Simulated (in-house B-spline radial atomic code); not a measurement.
# Ac: excited configurations, part 2 of 2

How much energy does it take to promote electrons of Ac to other shells? Each configuration is solved by itself and compared with the reference.

Calculated with an in-house B-spline radial atomic code; scalar-relativistic (X2C) CAM-B3LYP, spin-polarised. How much energy does it take to promote electrons of Ac to other shells? Each configuration is solved by itself and compared with the reference. The steps go on from the part before.

## 5. [Rn] 7s2 8f1

The run's settings:

```ini
Z = 89
electrons = 89.0
configuration = [Rn] 7s2 8f1
hamiltonian = x2c
method = camb3lyp
spin_polarised = True
nucleus = fermi
rms_radius = 5.669742287528599
mass_number = 227
atomic_mass = 227.027750594
speed_of_light = 137.035999084
exact_exchange = averaged over the configuration
```

From the record:

```text
{
  "status": "converged",
  "iterations": 12,
  "energy [hartree]": {"total": -25713.0236974, "kinetic": 30975.8122992, "nuclear": -65903.944321, "coulomb": 9673.09656441, "exact_exchange": -92.7437137972, "xc": -365.244526193},
  "orbitals [hartree, bohr; first row names the columns]": [
    ["name", "occ", "eps", "<r>"],
    ["1s up", 1.0, -3922.1265, 0.013409],
    ["1s down", 1.0, -3922.1265, 0.013409],
    ["2s up", 1.0, -725.34271, 0.059212],
    ["2s down", 1.0, -725.34271, 0.059212],
    ["2p up", 3.0, -613.73652, 0.054827],
    ["2p down", 3.0, -613.73652, 0.054827],
    ["3s up", 1.0, -181.72397, 0.15458],
    ["3s down", 1.0, -181.72396, 0.15458],
    ["3p up", 3.0, -150.21362, 0.15761],
    ["3p down", 3.0, -150.21361, 0.15761],
    ["3d up", 5.0, -119.48018, 0.14415],
    ["3d down", 5.0, -119.48018, 0.14415],
    ["4s up", 1.0, -45.696495, 0.33766],
    ["4s down", 1.0, -45.696488, 0.33766],
    ["4p up", 3.0, -35.28712, 0.36094],
    ["4p down", 3.0, -35.287115, 0.36094],
    ["4d up", 5.0, -23.748725, 0.37726],
    ["4d down", 5.0, -23.74872, 0.37726],
    ["5s up", 1.0, -10.14959, 0.71592],
    ["5s down", 1.0, -10.14956, 0.71592],
    ["5p up", 3.0, -6.9649409, 0.80302],
    ["5p down", 3.0, -6.9648993, 0.80302],
    ["4f up", 7.0, -11.580136, 0.3789],
    ["4f down", 7.0, -11.580126, 0.3789],
    ["5d up", 5.0, -3.3372592, 0.96213],
    ["5d down", 5.0, -3.3371953, 0.96213],
    ["6s up", 1.0, -1.8723238, 1.6056],
    ["6s down", 1.0, -1.8722591, 1.6056],
    ["6p up", 3.0, -1.0777057, 1.9531],
    ["6p down", 3.0, -1.0776538, 1.9531],
    ["7s up", 1.0, -0.36231427, 3.9643],
    ["7s down", 1.0, -0.36233436, 3.968],
    ["8f up", 1.0, -0.013586856, 43.79]
  ],
  "sum_r [bohr^k]": {"-1": 777.0251, "1": 97.61236, "2": 2256.416},
  "energy_minus_base [hartree]": 0.167729193
}
```

It took 12 s on 1 thread, shared host.

Radial density 4πr²n(r) and radial functions P(r) = rR(r):

| r (bohr) | 4πr²n | 7s down | 8f up |
| --- | --- | --- | --- |
| 0.00294 | 88.72 | 0.0491 | 0.0000 |
| 0.00521 | 124.6 | 0.0538 | 0.0000 |
| 0.00923 | 133.3 | 0.0421 | 0.0000 |
| 0.0163 | 112.4 | 0.0010 | 0.0000 |
| 0.0290 | 141.8 | -0.0586 | 0.0002 |
| 0.0513 | 167.0 | -0.0512 | 0.0011 |
| 0.0908 | 142.0 | 0.0736 | 0.0051 |
| 0.161 | 136.2 | 0.0258 | 0.0147 |
| 0.285 | 114.2 | -0.1299 | 0.0193 |
| 0.505 | 51.08 | 0.1748 | -0.0040 |
| 0.894 | 26.34 | -0.0926 | -0.0380 |
| 1.58 | 8.301 | -0.2112 | -0.0403 |
| 2.80 | 1.874 | 0.4910 | -0.0118 |
| 4.97 | 0.3918 | 0.4351 | 0.0413 |
| 8.79 | 0.01820 | 0.0566 | 0.1091 |
| 15.6 | 0.0009855 | 0.0005 | 0.0314 |
| 27.6 | 0.01359 | 0.0000 | -0.1166 |
| 48.9 | 0.04322 | 0.0000 | 0.2079 |
| 86.5 | 0.0001136 | 0.0000 | 0.0107 |
| 153 | 2.159e-10 | 0.0000 | 0.0000 |

On the record's full grid the radial density has clear maxima near r = 0.0069, 0.038, 0.12, 0.28, 28, 49 bohr.

X-ray form factor of the spherical density:

| sinθ/λ (1/Å) | f (electrons) |
| --- | --- |
| 0 | 89.000 |
| 0.1 | 82.858 |
| 0.2 | 74.356 |
| 0.3 | 66.383 |
| 0.4 | 59.499 |
| 0.6 | 48.549 |
| 0.8 | 40.212 |
| 1 | 33.892 |
| 1.4 | 24.775 |
| 1.8 | 18.828 |
| 2.5 | 13.857 |
| 4 | 8.253 |
| 6 | 4.924 |

## 6. Configuration [Xe] 4f14 5d10 6s2 6p5 6d1 7s2 8f1

The settings differ from step 5 so:

```diff
@@ -2,3 +2,3 @@
 electrons = 89.0
-configuration = [Rn] 7s2 8f1
+configuration = [Xe] 4f14 5d10 6s2 6p5 6d1 7s2 8f1
 hamiltonian = x2c
```

From the record:

```text
{
  "status": "converged",
  "iterations": 11,
  "energy [hartree]": {"total": -25712.3185421, "kinetic": 30975.0002529, "nuclear": -65893.5463848, "coulomb": 9663.87975783, "exact_exchange": -92.5098001574, "xc": -365.142367859},
  "orbitals [hartree, bohr; first row names the columns]": [
    ["name", "occ", "eps", "<r>"],
    ["1s up", 1.0, -3922.2438, 0.013409],
    ["1s down", 1.0, -3922.2421, 0.013409],
    ["2s up", 1.0, -725.45405, 0.059212],
    ["2s down", 1.0, -725.45256, 0.059212],
    ["2p up", 3.0, -613.84844, 0.054827],
    ["2p down", 3.0, -613.8464, 0.054827],
    ["3s up", 1.0, -181.83397, 0.15458],
    ["3s down", 1.0, -181.83252, 0.15458],
    ["3p up", 3.0, -150.32373, 0.15761],
    ["3p down", 3.0, -150.32196, 0.15761],
    ["3d up", 5.0, -119.59012, 0.14415],
    ["3d down", 5.0, -119.58852, 0.14415],
    ["4s up", 1.0, -45.806321, 0.33766],
    ["4s down", 1.0, -45.803539, 0.33766],
    ["4p up", 3.0, -35.396812, 0.36094],
    ["4p down", 3.0, -35.393874, 0.36094],
    ["4d up", 5.0, -23.858378, 0.37725],
    ["4d down", 5.0, -23.855634, 0.37724],
    ["5s up", 1.0, -10.258815, 0.71581],
    ["5s down", 1.0, -10.250851, 0.71589],
    ["5p up", 3.0, -7.073251, 0.80279],
    ["5p down", 3.0, -7.0654005, 0.80304],
    ["4f up", 7.0, -11.689568, 0.37889],
    ["4f down", 7.0, -11.687039, 0.37886],
    ["5d up", 5.0, -3.4437247, 0.96131],
    ["5d down", 5.0, -3.4342747, 0.95943],
    ["6s up", 1.0, -1.968868, 1.5966],
    ["6s down", 1.0, -1.9154262, 1.5878],
    ["6p up", 3.0, -1.1659545, 1.9291],
    ["6p down", 2.0, -1.1200955, 1.9265],
    ["6d up", 1.0, -0.39290104, 2.9161],
    ["7s up", 1.0, -0.38862175, 3.8166],
    ["7s down", 1.0, -0.37178354, 3.9058],
    ["8f up", 1.0, -0.013697317, 43.259]
  ],
  "sum_r [bohr^k]": {"-1": 776.9089, "1": 97.66351, "2": 2209.769},
  "energy_minus_base [hartree]": 0.872884567
}
```

Run time: 12 s. Hardware: 1 thread, shared host.

## 7. Run with [Xe] 4f14 5d10 6s2 6p5 6d1 7s2 8s1

The settings differ from step 6 so:

```diff
@@ -2,3 +2,3 @@
 electrons = 89.0
-configuration = [Xe] 4f14 5d10 6s2 6p5 6d1 7s2 8f1
+configuration = [Xe] 4f14 5d10 6s2 6p5 6d1 7s2 8s1
 hamiltonian = x2c
```

From the record:

```text
{
  "status": "converged",
  "iterations": 12,
  "energy [hartree]": {"total": -25712.3811751, "kinetic": 30975.0787412, "nuclear": -65900.6549139, "coulomb": 9670.89709371, "exact_exchange": -92.5400703389, "xc": -365.162025806},
  "orbitals [hartree, bohr; first row names the columns]": [
    ["name", "occ", "eps", "<r>"],
    ["1s up", 1.0, -3922.1642, 0.013409],
    ["1s down", 1.0, -3922.1624, 0.013409],
    ["2s up", 1.0, -725.37457, 0.059212],
    ["2s down", 1.0, -725.37305, 0.059212],
    ["2p up", 3.0, -613.76895, 0.054827],
    ["2p down", 3.0, -613.76688, 0.054827],
    ["3s up", 1.0, -181.75455, 0.15458],
    ["3s down", 1.0, -181.75305, 0.15458],
    ["3p up", 3.0, -150.24429, 0.15761],
    ["3p down", 3.0, -150.2425, 0.15761],
    ["3d up", 5.0, -119.51067, 0.14415],
    ["3d down", 5.0, -119.50906, 0.14415],
    ["4s up", 1.0, -45.726947, 0.33766],
    ["4s down", 1.0, -45.724086, 0.33766],
    ["4p up", 3.0, -35.317418, 0.36094],
    ["4p down", 3.0, -35.314431, 0.36094],
    ["4d up", 5.0, -23.778986, 0.37725],
    ["4d down", 5.0, -23.776196, 0.37724],
    ["5s up", 1.0, -10.179591, 0.71581],
    ["5s down", 1.0, -10.171483, 0.7159],
    ["5p up", 3.0, -6.9940172, 0.80281],
    ["5p down", 3.0, -6.9860669, 0.80304],
    ["4f up", 7.0, -11.610177, 0.37889],
    ["4f down", 7.0, -11.607607, 0.37887],
    ["5d up", 5.0, -3.3645695, 0.96134],
    ["5d down", 5.0, -3.3549886, 0.95945],
    ["6s up", 1.0, -1.8902227, 1.5966],
    ["6s down", 1.0, -1.8363836, 1.588],
    ["6p up", 3.0, -1.0875307, 1.9303],
    ["6p down", 2.0, -1.0413023, 1.927],
    ["6d up", 1.0, -0.31571293, 2.9269],
    ["7s up", 1.0, -0.31454841, 3.8159],
    ["7s down", 1.0, -0.29580897, 3.9495],
    ["8s up", 1.0, -0.067269683, 10.13]
  ],
  "sum_r [bohr^k]": {"-1": 776.9888, "1": 64.5928, "2": 205.0383},
  "energy_minus_base [hartree]": 0.810251553
}
```

Run time: 5.4 s. Hardware: 1 thread, shared host.

## 8. Run with [Xe] 4f14 5d9 6s2 6p6 6d1 7s2 8d1

The settings differ from step 7 so:

```diff
@@ -2,3 +2,3 @@
 electrons = 89.0
-configuration = [Xe] 4f14 5d10 6s2 6p5 6d1 7s2 8s1
+configuration = [Xe] 4f14 5d9 6s2 6p6 6d1 7s2 8d1
 hamiltonian = x2c
```

From the record:

```text
{
  "status": "converged",
  "iterations": 13,
  "energy [hartree]": {"total": -25710.0188768, "kinetic": 30973.3947249, "nuclear": -65870.342025, "coulomb": 9644.0760754, "exact_exchange": -92.3564936328, "xc": -364.791158425},
  "orbitals [hartree, bohr; first row names the columns]": [
    ["name", "occ", "eps", "<r>"],
    ["1s up", 1.0, -3922.5122, 0.013409],
    ["1s down", 1.0, -3922.5121, 0.013409],
    ["2s up", 1.0, -725.74299, 0.059212],
    ["2s down", 1.0, -725.73417, 0.059212],
    ["2p up", 3.0, -614.13633, 0.054827],
    ["2p down", 3.0, -614.12829, 0.054826],
    ["3s up", 1.0, -182.11048, 0.15458],
    ["3s down", 1.0, -182.10677, 0.15458],
    ["3p up", 3.0, -150.60003, 0.1576],
    ["3p down", 3.0, -150.59589, 0.1576],
    ["3d up", 5.0, -119.87008, 0.14415],
    ["3d down", 5.0, -119.86283, 0.14415],
    ["4s up", 1.0, -46.072704, 0.33762],
    ["4s down", 1.0, -46.063657, 0.33763],
    ["4p up", 3.0, -35.661439, 0.36088],
    ["4p down", 3.0, -35.652784, 0.36088],
    ["4d up", 5.0, -24.122617, 0.37716],
    ["4d down", 5.0, -24.111494, 0.37722],
    ["5s up", 1.0, -10.49699, 0.71401],
    ["5s down", 1.0, -10.45241, 0.7135],
    ["5p up", 3.0, -7.2946005, 0.79889],
    ["5p down", 3.0, -7.2402446, 0.79867],
    ["4f up", 7.0, -11.952784, 0.37867],
    ["4f down", 7.0, -11.943054, 0.3785],
    ["5d up", 5.0, -3.6285859, 0.94918],
    ["5d down", 4.0, -3.5876737, 0.95027],
    ["6s up", 1.0, -2.0203547, 1.567],
    ["6s down", 1.0, -1.9973889, 1.5674],
    ["6p up", 3.0, -1.1836102, 1.8871],
    ["6p down", 3.0, -1.1578463, 1.8845],
    ["6d up", 1.0, -0.37645414, 2.8538],
    ["7s up", 1.0, -0.36780507, 3.7765],
    ["7s down", 1.0, -0.35492729, 3.8413],
    ["8d up", 1.0, -0.027838158, 21.403]
  ],
  "sum_r [bohr^k]": {"-1": 776.6492, "1": 76.17424, "2": 606.0268},
  "energy_minus_base [hartree]": 3.17254984
}
```

Wall time 8.5 s (1 thread, shared host).

## 9. Energies above the reference

This closing draws on all 2 parts.

| net move | configuration | 2|M_S|+1 | energy above the reference (eV) | largest <r> (bohr) |
| --- | --- | --- | --- | --- |
| 6d → 8f | [Rn] 7s2 8f1 | 2 | 4.564 | 43.8 |
| 6p → 8s | [Xe] 4f14 5d10 6s2 6p5 6d1 7s2 8s1 | 4 | 22.048 | 10.1 |
| 6p → 8p | [Xe] 4f14 5d10 6s2 6p5 6d1 7s2 8p1 | 4 | 22.673 | 13.4 |
| 6p → 8f | [Xe] 4f14 5d10 6s2 6p5 6d1 7s2 8f1 | 4 | 23.752 | 43.3 |
| 5d → 8s | [Xe] 4f14 5d9 6s2 6p6 6d1 7s2 8s1 | 4 | 85.054 | 10.1 |
| 5d → 8d | [Xe] 4f14 5d9 6s2 6p6 6d1 7s2 8d1 | 4 | 86.329 | 21.4 |

**Reading.** The energies run from 4.564 eV (6d → 8f) to 86.329 eV (5d → 8d). 5 of them lie more than 60 % above minus the reference's highest level (4.079 eV), in the range where a state can decay by emitting an electron. Two partly filled shells share a symmetry and can mix in the average, which may lower the energy, for: 5d → 8d. The reference has 2|M_S|+1 = 2; 5 of the configurations differ from it in spin. These are spherical averages at the typed spins, not spectroscopic levels.
